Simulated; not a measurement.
# GaTePd3: from a guess to a relaxed structure, part 2 of 2

The task: take a trial cell of GaTePd3 to zero force and stress.

DFT PBE, scalar-relativistic, plane waves, PAW.

## (5) Full relaxation

The end of the coarse run is made exact in the group found at a tolerance of 0.06 Å and reduced to its primitive cell.

input.yaml reads:

```yaml
crystal:
  lattice:
    - [4.6678880005, 0.0, 0.0]
    - [0.0, 4.6678880005, 0.0]
    - [0.0, 0.0, 4.6678880005]
  atoms:
    - { symbol: Ga, position: [0.0, 0.0, 0.0] }
    - { symbol: Te, position: [0.5, 0.5, 0.5] }
    - { symbol: Pd, position: [0.0, 0.5, 0.0] }
    - { symbol: Pd, position: [0.0, 0.0, 0.5] }
    - { symbol: Pd, position: [0.5, 0.0, 0.0] }
basis:
  ecutwfc: 420
kpoints:
  mp_grid: { grid: [8, 8, 8] }
hamiltonian:
  xc: pbe
scf:
  occupations: { method: gaussian, width: 0.1 }
output:
  forces: true
  stress: true
  eigenvalues: true
relax:
  adjacent_minimum: "off"
  f_tol: 0.01
  max_steps: 80
  cell: { stress_tol: 0.05 }
```

Command:

```
$ dft run input.yaml --threads 1 --pin off --max-ram 2560MiB --backend cpu --events-out ev --progress --plain --runs-dir out
```

Log, cut to the lines that bear on the results:

```text
Warning: RAYON_NUM_THREADS=1 ignored (pool sized by the plan → 1); use --threads N
[...]
Pseudopotentials: kind: paw
Pseudopotential: Ga, paw, valence charge 13, recommended cutoff 420 eV (normal), Ga.paw
Pseudopotential: Te, paw, valence charge 16, recommended cutoff 420 eV (normal), Te.paw
Pseudopotential: Pd, paw, valence charge 18, recommended cutoff 420 eV (normal), Pd.paw
Functional definition: PBE
[...]
Crystal: 5 atoms, lattice volume = 101.709 Å³
Basis set: ecut = 420 eV, 1935 PW (Γ), exchange–correlation on 64×64×64 points (8 copies of the dense FFT grid, shifted against one another)
Bands: 50, of which v1, the nominal top of the filled ones, is band 42 counted from 1 (41 counted from 0)
Symmetry: 48 space group operations
Space group: Pm-3m (ITA 221), of the structure as read, at distance tolerance 4.7e-5 Å
k-points: 35 of 512
[...]
       -0.000000       0.023226       0.000000
        0.000000       0.000000       0.023226
  P = ⅓ Tr σ = 0.0232 GPa (0.232 kbar)
--- Band table (eV; the first three rows and the last of 35) ---
[...]
--- Relaxed structure (2 steps of the walk, 2 accepted, 1 SCFs on fresh bases) ---
  F+E_penalty+E_count = -31681.20113472 eV   max|allowed force component| = 4.060e-29 eV/Å   (the final SCF, on the basis selected at the relaxed cell)
  cell:  # Å, volume = 102.2074 Å³
    - [4.675493482997024, 0.0, 3.209883240645393e-35]
    - [0.0, 4.675493482997024, 0.0]
    - [3.209883240645393e-35, 0.0, 4.675493482997024]
  atoms:
    - { symbol: Ga, position: [8.595651931616525e-38, 1.5915386779633716e-37, 8.327037808753507e-38] }
    - { symbol: Te, position: [0.49999999999999994, 0.49999999999999994, 0.49999999999999994] }
    - { symbol: Pd, position: [8.595651931616525e-38, 0.49999999999999994, -1.0744564914520652e-38] }
    - { symbol: Pd, position: [8.595651931616453e-38, 2.665995169415437e-37, 0.49999999999999994] }
    - { symbol: Pd, position: [0.49999999999999994, 1.054310432237339e-37, -6.446738948712473e-38] }
```

Wall time 30 s (1 thread of Intel Xeon Platinum 8259CL at 2.50GHz (Skylake/Cascade Lake), shared host); peak memory 0.52 GiB.

The steps of the relaxation:

| step | energy from step 1 (eV/cell) | largest force component (eV/Å) | pressure (GPa) | volume (Å³) |
| --- | --- | --- | --- | --- |
| 1 | 0.0000 | 0.0000 | 0.46 | 101.71 |
| 2 | -0.0006 | 0.0000 | 0.03 | 102.21 |
| 3 | -0.0008 | 0.0000 | 0.02 | 102.21 |

Step 1 is the start. Step 3 repeats the geometry before it on a plane-wave basis chosen anew for that cell, so its energy need not be comparable with the rows above.

|  | before | after | change |
| --- | --- | --- | --- |
| a (Å) | 4.668 | 4.675 | +0.2 % |
| b (Å) | 4.668 | 4.675 | +0.2 % |
| c (Å) | 4.668 | 4.675 | +0.2 % |
| volume (Å³/atom) | 20.34 | 20.44 | +0.5 % |
| shortest distance (Å) | 2.334 | 2.338 | +0.2 % |
| space group (0.01 Å) | Pm-3m | Pm-3m | same |

Forces and stress were held to the start's 48 operations: a distortion of lower symmetry was not tested.

## (6) A further run, with the input changed

input.yaml, as its differences from that of step 5:

```diff
@@ -14,3 +14,3 @@
 kpoints:
-  mp_grid: { grid: [8, 8, 8] }
+  mp_grid: { grid: [1, 1, 1] }
 hamiltonian:
@@ -19,6 +19,7 @@
   occupations: { method: gaussian, width: 0.1 }
+  max_iter: 50
 output:
   forces: true
+  eigenvalues: true
   stress: true
-  eigenvalues: true
 relax:
```

Command:

```
$ dft run input.yaml --threads 1 --pin off --max-ram 2560MiB --backend cpu --events-out ev --progress --plain --runs-dir out
```

Log, cut to the lines that bear on the results:

```text
Warning: RAYON_NUM_THREADS=1 ignored (pool sized by the plan → 1); use --threads N
[...]
[... 5 set-up lines as earlier in the session ...]
[...]
Crystal: 5 atoms, lattice volume = 101.709 Å³
Basis set: ecut = 420 eV, 1935 PW (Γ), exchange–correlation on 64×64×64 points (8 copies of the dense FFT grid, shifted against one another)
Bands: 50, of which v1, the nominal top of the filled ones, is band 42 counted from 1 (41 counted from 0)
[... 2 set-up lines as earlier in the session ...]
k-points: 1
[...]
        0.027372      -0.000000       0.000000
       -0.000000       0.027372       0.000000
        0.000000       0.000000       0.027372
  P = ⅓ Tr σ = 0.0274 GPa (0.274 kbar)
--- Band table (eV) ---
[...]
--- Relaxed structure (4 steps of the walk, 4 accepted, 1 SCFs on fresh bases) ---
  F+E_penalty+E_count = -31674.68200597 eV   max|allowed force component| = 9.236e-27 eV/Å   (the final SCF, on the basis selected at the relaxed cell)
  cell:  # Å, volume = 116.2074 Å³
    - [4.879903338291016, -2.522516837316563e-33, 3.0333396624098965e-33]
    - [-2.551606404184912e-33, 4.879903338291016, -4.012354050806741e-36]
    - [3.025314954308283e-33, -4.012354050806741e-36, 4.879903338291016]
  atoms:
    - { symbol: Ga, position: [2.475547657195637e-35, -1.2055402017894427e-35, 3.008476563793392e-37] }
    - { symbol: Te, position: [0.5, 0.5, 0.5] }
    - { symbol: Pd, position: [3.42106945907292e-35, 0.5, -9.884999460385417e-37] }
    - { symbol: Pd, position: [3.421069457491862e-35, -1.1195836611791139e-35, 0.5] }
    - { symbol: Pd, position: [0.5, -1.3774532116026056e-35, -1.2893472405773475e-37] }
```

Wall time 5.8 s (1 thread of Intel Xeon Platinum 8259CL at 2.50GHz (Skylake/Cascade Lake), shared host); peak memory 0.4 GiB.

## (7) Can this result be trusted?

The program finished normally. Convergence says nothing about whether the input makes sense.

Look at the input: kpoints.mp_grid.grid is [1, 1, 1]. One k-point can't sample the Brillouin zone of so small a cell.

To undo it: set kpoints.mp_grid.grid to [8, 8, 8].

| run | ending | energy change | pressure (GPa) | gap (eV) | force (eV/Å) | cycles | time |
| --- | --- | --- | --- | --- | --- | --- | --- |
| step 5 | converged | 0 | 0.0 | 0.00 | 0.00 | - | 30 s |
| altered | converged | +1.30 eV/atom | 0.0 | 0.00 | 0.00 | - | 5.8 s |

Changing the k-point mesh moves the energy by +1.30 eV/atom, and the final volume goes from 102.21 to 116.21 Å³. The energy is not variational in the mesh, so the sign tells nothing. Cost: 5.8 s against 30 s.

## (8) Results

What follows sums up all 2 parts. Changes of volume or cell count from the first structure of part 1.

```
                              quantity                                                                      value
symmetry at the end (tolerance 0.05 Å)                                                space group Pm-3m (No. 221)
                     conventional cell  a = 4.675 Å, b = 4.675 Å, c = 4.675 Å, α = 90.00°, β = 90.00°, γ = 90.00°
                                volume                                                              20.44 Å³/atom
              energy over the elements                                                              +0.07 eV/atom
                       gap on the mesh                                                               none (metal)
```

In words: The space group Pm-3m (No. 221) is kept, and the volume per atom grows by 10.9 % from the first guess. The formation energy is positive, so the separate elements lie lower. No finished test with a distortion of lower symmetry is shown, so the end may be a saddle point. The runs treat Te without spin-orbit coupling. Other magnetic orders were not searched.
